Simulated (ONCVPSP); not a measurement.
# Pseudopotential generation for fluorine: ONCV, PBE

Task: generate the file, and judge it by its errors in other configurations, its logarithmic derivatives, its ghosts and its cutoff.

The numbers are computed with ONCVPSP 4.0.1.1 (patched build) (PBE, scalar-relativistic, spin-unpolarised reference atom).

## 1. The atom and the settings

Typed settings, in words:

```json
{
 "element": "fluorine (F, Z = 9)",
 "type": "optimised norm-conserving Vanderbilt (ONCV)",
 "frozen core": "[He]",
 "valence charge": "7",
 "reference configuration": "2s2 2p5",
 "partial waves": "2s: rc 0.70 bohr, ncon 3, nbas 7, qcut 11.2 1/bohr, local; 2p: rc 1.15 bohr, ncon 5, nbas 8, qcut 12.2 1/bohr, 2 projectors, debl 3.1 Ha; d scattering state at 0.02 Ha: rc 1.20 bohr, ncon 4, nbas 9, qcut 7.6 1/bohr, 1 projector",
 "local potential": "the s channel",
 "core correction": "Teter function, fcfact 2.25, rcfact 1.35"
}
```

An earlier all-electron run gives the scale for the radii.

All-electron outer shells of the reference configuration (PBE, scalar-relativistic, ld1.x):

```json
{"shell": "1s", "level (eV)": "-663.37", "outermost node (bohr)": "–", "outermost maximum (bohr)": "0.11"}
{"shell": "2s", "level (eV)": "-29.90", "outermost node (bohr)": "0.24", "outermost maximum (bohr)": "0.76"}
{"shell": "2p", "level (eV)": "-11.11", "outermost node (bohr)": "–", "outermost maximum (bohr)": "0.71"}
```

## 2. Generation

The input, F.dat:

```
# ATOM AND REFERENCE CONFIGURATION
# atsym  z   nc   nv     iexc    psfile
  F 9.00    1    2        4      upf
#
#   n    l    f
    1    0    2.00
    2    0    2.00
    2    1    5.00
#
# PSEUDOPOTENTIAL AND OPTIMIZATION
# lmax
    2
#
#   l,   rc,      ep,       ncon, nbas, qcut
    0    0.70    0.00    3    7   11.20
    1    1.15    0.00    5    8   12.20
    2    1.20    0.02    4    9    7.60
#
# LOCAL POTENTIAL
# lloc, lpopt,  rc(5),   dvloc0
    0    5    0.70    0.00
#
# VANDERBILT-KLEINMAN-BYLANDER PROJECTORs
# l, nproj, debl
    0    0    1.10
    1    2    3.10
    2    1    0.60
#
# MODEL CORE CHARGE
# icmod, fcfact, rcfact
    3    2.25    1.35
#
# LOG DERIVATIVE ANALYSIS
# epsh1, epsh2, depsh
   -3.00    5.00    0.02
#
# OUTPUT GRID
# rlmax, drl
    6.00    0.01
#
# TEST CONFIGURATIONS
# ncnf
    4
# nvcnf
#   n    l    f
    2
    2    0    2.00
    2    1    4.00
#
    2
    2    0    2.00
    2    1    3.00
#
    2
    2    0    2.00
    2    1    2.00
#
    2
    2    0    2.00
    2    1    4.50
#
```

The run is started by

```console
$ oncvpsp.x < F.dat > F.out
```

What the program wrote to F.out (without the consistency checks and plot data):

```text
ONCVPSP  (Optimized Norm-Conservinng Vanderbilt PSeudopotential)
scalar-relativistic version 4.0.1.1, modified

#   n    l    f        energy (Ha)
    1    0    2.00    -2.4378532E+01
    2    0    2.00    -1.0987895E+00
    2    1    5.00    -4.0834358E-01

Reference configufation results
  iterations    20
  all-electron total energy (Ha)   -9.97443626D+01

Begin loop to  construct optimized pseudo wave functions
and semi-local pseudopoentials for all angular momenta

Calculating optimized projector #   1

 for l=   0

    Fraction of norm inside rc  0.270631
    Optimizing pswf for qcut=  11.18 a_B^-1,  ecut=  62.54 Ha
    Residual kinetic energy error=  1.99D-04 Ha

    Energy error per electron        Cutoff
         Ha          eV             Ha
         0.01000     0.27211       37.91
         0.00100     0.02721       52.90
         0.00010     0.00272       88.81
         0.00001     0.00027      279.18

   Wellstate for l =  1  n =  4
     eigenvalue =   2.6917
     asymptotic potential =   3.1917
     half-point radius =  2.8893

Calculating optimized projector #   1

 for l=   1

    Fraction of norm inside rc  0.623110
    Optimizing pswf for qcut=  12.19 a_B^-1,  ecut=  74.35 Ha
    Residual kinetic energy error=  9.02D-06 Ha

    Energy error per electron        Cutoff
         Ha          eV             Ha
         0.01000     0.27211       42.71
         0.00100     0.02721       55.44
         0.00010     0.00272       65.08
         0.00001     0.00027       74.52

Calculating optimized projector #   2

 for l=   1

    Fraction of norm inside rc  0.077682
    Optimizing pswf for qcut=  12.19 a_B^-1,  ecut=  74.35 Ha
    Residual kinetic energy error=  2.46D-05 Ha

    Energy error per electron        Cutoff
         Ha          eV             Ha
         0.01000     0.27211       41.33
         0.00100     0.02721       56.20
         0.00010     0.00272       67.84
         0.00001     0.00027       95.64

   Wellstate for l =  2  n =  3
     eigenvalue =   0.0200
     asymptotic potential =   0.5200
     half-point radius = 89.1017

Calculating optimized projector #   1

 for l=   2

    Fraction of norm inside rc  0.000000
    Optimizing pswf for qcut=   7.60 a_B^-1,  ecut=  28.87 Ha
    Residual kinetic energy error=  6.58D-04 Ha

    Energy error per electron        Cutoff
         Ha          eV             Ha
         0.01000     0.27211        0.00
         0.00100     0.02721        0.10

Construct Vanderbilt / Kleinmman-Bylander projectors

B matrix Hermiticity error, ll=   1
   1   2   -1.7136E-04

  Orthonormal projector coefficients -1.7581E+01 -2.3080E+00

Model core correction analysis
  based on d2Exc/dn_idn_j

d2excae - all-electron derivatives

   -5.476619D-02   -4.676711D-02
   -4.676877D-02   -4.516663D-02

d2excps - pseudofunction derivatives with no core correction

   -5.314568D-02   -4.859842D-02
   -4.859924D-02   -4.705194D-02

rms 2nd derivative error    1.794765E-03

rmatch, rhocmatch    0.3237   19.8212

Teter function model core charge with specified parameters

d2excps - pseudofunction derivatives with core correction

   -5.308344D-02   -4.826934D-02
   -4.827029D-02   -4.659773D-02

rms 2nd derivative error    1.532234E-03

Pseudoatom total energy  -24.050562

Diagnostic tests using Vanderbilt-Kleinman-Bylander pseudopotentials
  1 or more projectors used as specified by nproj input data

   l    rcore       rmatch      e in        delta e   norm test  slope test

   0   0.7004018   0.7216675  -1.0987895  -0.0000083   1.0000074   0.9997432

   1   1.1507464   1.1856856  -0.4083436  -0.0000076   1.0000474   1.0000626
   1   1.1507464   1.1856856   2.6916564   0.0000225   1.0001791   1.0001791

   2   1.2071562   1.2438081   0.0200000   0.0000160   1.0000011   1.0000011

 Testing for bound ghosts
   n   l    E NL Schr. Eq   E Basis Diag.   E Cutoff

   2   1       -0.408351       -0.396167    227.99

 Testing for highly-localized positive-energy ghosts
       l    <radius>/rc     E Basis Diag.   E Cutoff

Test configuration 0

   n   l     f        eae           eps        diff
   1   0  2.0000  -24.37853201
   2   0  2.0000   -1.09878951   -1.09879783   -8.32D-06
   2   1  5.0000   -0.40834358   -0.40835115   -7.57D-06

    Total energies and differences
      AE_ref= -9.97443626D+01  AE_tst= -9.97443626D+01  dif=  0.00D+00
      PS_ref= -2.40505622D+01  PS_tst= -2.40505622D+01  dif=  1.17D-13
      PSP excitation error= -1.17D-13

Test configuration 1

   n   l     f        eae           eps        diff
   1   0  2.0000  -25.14104769
   2   0  2.0000   -1.74146106   -1.74163783   -1.77D-04
   2   1  4.0000   -1.04032161   -1.03956660    7.55D-04

    Total energies and differences
      AE_ref= -9.97443626D+01  AE_tst= -9.90317940D+01  dif=  7.13D-01
      PS_ref= -2.40505622D+01  PS_tst= -2.33382067D+01  dif=  7.12D-01
      PSP excitation error=  2.13D-04

Test configuration 2

   n   l     f        eae           eps        diff
   1   0  2.0000  -26.10145694
   2   0  2.0000   -2.49865894   -2.49814581    5.13D-04
   2   1  3.0000   -1.80083139   -1.79700336    3.83D-03

    Total energies and differences
      AE_ref= -9.97443626D+01  AE_tst= -9.76211871D+01  dif=  2.12D+00
      PS_ref= -2.40505622D+01  PS_tst= -2.19295428D+01  dif=  2.12D+00
      PSP excitation error=  2.16D-03

Test configuration 3

   n   l     f        eae           eps        diff
   1   0  2.0000  -27.24451375
   2   0  2.0000   -3.35182559   -3.34832295    3.50D-03
   2   1  2.0000   -2.67390524   -2.66203534    1.19D-02

    Total energies and differences
      AE_ref= -9.97443626D+01  AE_tst= -9.53928083D+01  dif=  4.35D+00
      PS_ref= -2.40505622D+01  PS_tst= -1.97083598D+01  dif=  4.34D+00
      PSP excitation error=  9.35D-03

Test configuration 4

   n   l     f        eae           eps        diff
   1   0  2.0000  -24.73357002
   2   0  2.0000   -1.40406893   -1.40420594   -1.37D-04
   2   1  4.5000   -0.70677430   -0.70657242    2.02D-04

    Total energies and differences
      AE_ref= -9.97443626D+01  AE_tst= -9.94671589D+01  dif=  2.77D-01
      PS_ref= -2.40505622D+01  PS_tst= -2.37733764D+01  dif=  2.77D-01
      PSP excitation error=  1.78D-05
```

Run time: 3.7 s. Hardware: 1 thread of Neoverse-N1, shared host.

All-electron and pseudo partial waves u(r) = r·R(r), from the program's wave files:

```tsv
r (bohr)	2p AE	2p PS
0.060	0.0592	0.0277
0.120	0.1841	0.1066
0.180	0.3267	0.2249
0.240	0.4636	0.3662
0.300	0.5836	0.5128
0.360	0.6832	0.6484
0.420	0.7622	0.7610
0.480	0.8216	0.8445
0.540	0.8634	0.8981
0.600	0.8898	0.9254
0.660	0.9031	0.9324
0.720	0.9058	0.9259
0.780	0.8999	0.9114
0.840	0.8873	0.8926
0.900	0.8695	0.8714
0.960	0.8478	0.8483
1.020	0.8233	0.8233
1.080	0.7967	0.7966
1.140	0.7687	0.7687
1.200	0.7400	0.7400
1.260	0.7110	0.7109
1.320	0.6819	0.6819
1.380	0.6530	0.6530
1.440	0.6247	0.6246
1.500	0.5969	0.5968
1.560	0.5698	0.5698
```

Densities times 4π (e/bohr³); a dash where the program caps the true core:

```tsv
r (bohr)	pseudo valence	true core	model core
0.060	2.954	–	42.01
0.180	10.41	–	25.85
0.300	18.49	29.6	9.308
0.420	21.41	4.043	1.699
0.540	19.08	0.577	0.1031
0.660	14.56	0.08423	4.141e-05
0.780	10.28	0.0126	0.0005145
0.900	7.12	0.001913	1.322e-05
1.020	4.905	0.0002952	1.82e-05
1.140	3.366	4.642e-05	2.815e-06
1.260	2.307	7.415e-06	1.094e-06
1.380	1.584	1.163e-06	0
1.500	1.092	2e-07	0
```

## 3. The configuration tests of the same run

Energies count from the reference configuration 2s2 2p5; the error is all-electron less pseudo.

| valence configuration | charge | ΔE all-electron (eV) | error AE − PS (meV) |
| --- | --- | --- | --- |
| 2s2 2p4 | +1 | 19.390 | +5.8 |
| 2s2 2p3 | +2 | 57.775 | +59 |
| 2s2 2p2 | +3 | 118.412 | +254 |
| 2s2 2p4.5 | +0.5 | 7.543 | +0.5 |

## 4. Does it scatter like the atom?

Taken from the files of the generation run. The phase is arctan(r·R′/R) of the radial function R, unwrapped, with energies in Ha. A pole is an energy at which the radial function vanishes at the test radius. The pseudo phase is shifted by a multiple of π to meet the all-electron one at the reference energy. Levels narrower than the energy grid can be missing from the poles. The last column is the largest difference on the grid between −0.5 and +0.5 Ha.

```tsv
channel	radius (bohr)	reference (Ha)	poles AE	poles PS	window around the reference with phases within 0.05 rad (Ha)	largest difference near zero (rad)
s	0.71	-1.10	none	none	the whole range	0.001
p	1.16	-0.41	1.16	1.16	the whole range	0.000
d	1.22	0.02	none	none	the whole range	0.000
```

Phases (rad) along the scan:

```tsv
E (Ha)	s AE	s PS	d AE	d PS
-2.98	-0.163	-0.167	1.196	1.196
-2.54	-0.296	-0.298	1.171	1.171
-2.10	-0.424	-0.425	1.140	1.141
-1.66	-0.544	-0.544	1.104	1.104
-1.22	-0.654	-0.654	1.058	1.058
-0.78	-0.752	-0.752	1.001	1.001
-0.34	-0.840	-0.841	0.926	0.926
0.10	-0.917	-0.918	0.826	0.826
0.54	-0.986	-0.987	0.687	0.687
0.98	-1.046	-1.048	0.491	0.492
1.42	-1.099	-1.101	0.221	0.224
1.86	-1.145	-1.149	-0.117	-0.111
2.30	-1.187	-1.192	-0.463	-0.453
2.74	-1.224	-1.230	-0.749	-0.737
3.18	-1.258	-1.264	-0.959	-0.946
3.62	-1.288	-1.295	-1.108	-1.095
4.06	-1.316	-1.324	-1.217	-1.203
4.50	-1.341	-1.350	-1.299	-1.284
4.94	-1.364	-1.374	-1.363	-1.347
```

## 5. Convergence and ghost test

Read off the output, the cutoffs (Ha) at which the residual kinetic energy of the hardest occupied pseudo-wave falls to 1 and 0.1 mHa per electron: 55 Ha and 89 Ha.

The program's own ghost test: no bound ghost flagged; no localised positive-energy state flagged.

Cutoff (Ha) at which the first wave of each channel reaches a given error (Ha per electron):

```tsv
error	s	p	d
1.0e-02	37.9	42.7	0.0
3.2e-03	45.7	49.4	0.0
1.0e-03	52.9	55.4	0.1
3.2e-04	59.4	60.7	245.9
```

## 6. Outcome

| quantity | value |
| --- | --- |
| cutoffs for 1 and 0.1 mHa per electron, occupied waves | 55 Ha and 89 Ha |
| bound ghosts | none found |
| GHOST(+) flags | none at low energy |
| largest test error (AE − PS) | +254 meV, for 2s2 2p2 |
| largest phase difference near zero energy, channels read | 0.001 rad |
| rms error of d²Exc/dn², without and with the model core | 1.79 and 1.53 mHa |

In words: The worst unpolarised test, 2s2 2p2, is off by 254 meV on 118.4 eV; by total energies transferability rates as fair for so large an energy. That test lies far up in energy; among those under 40 eV, nearer to bonding, the largest error is 5.8 meV. It counts as hard, with 55 Ha needed at the looser tolerance. No bound ghost shows below the valence levels. Near zero energy the phases of the channels with partial waves agree within 0.001 rad. These are tests on the free atom; a crystal test is still owed.
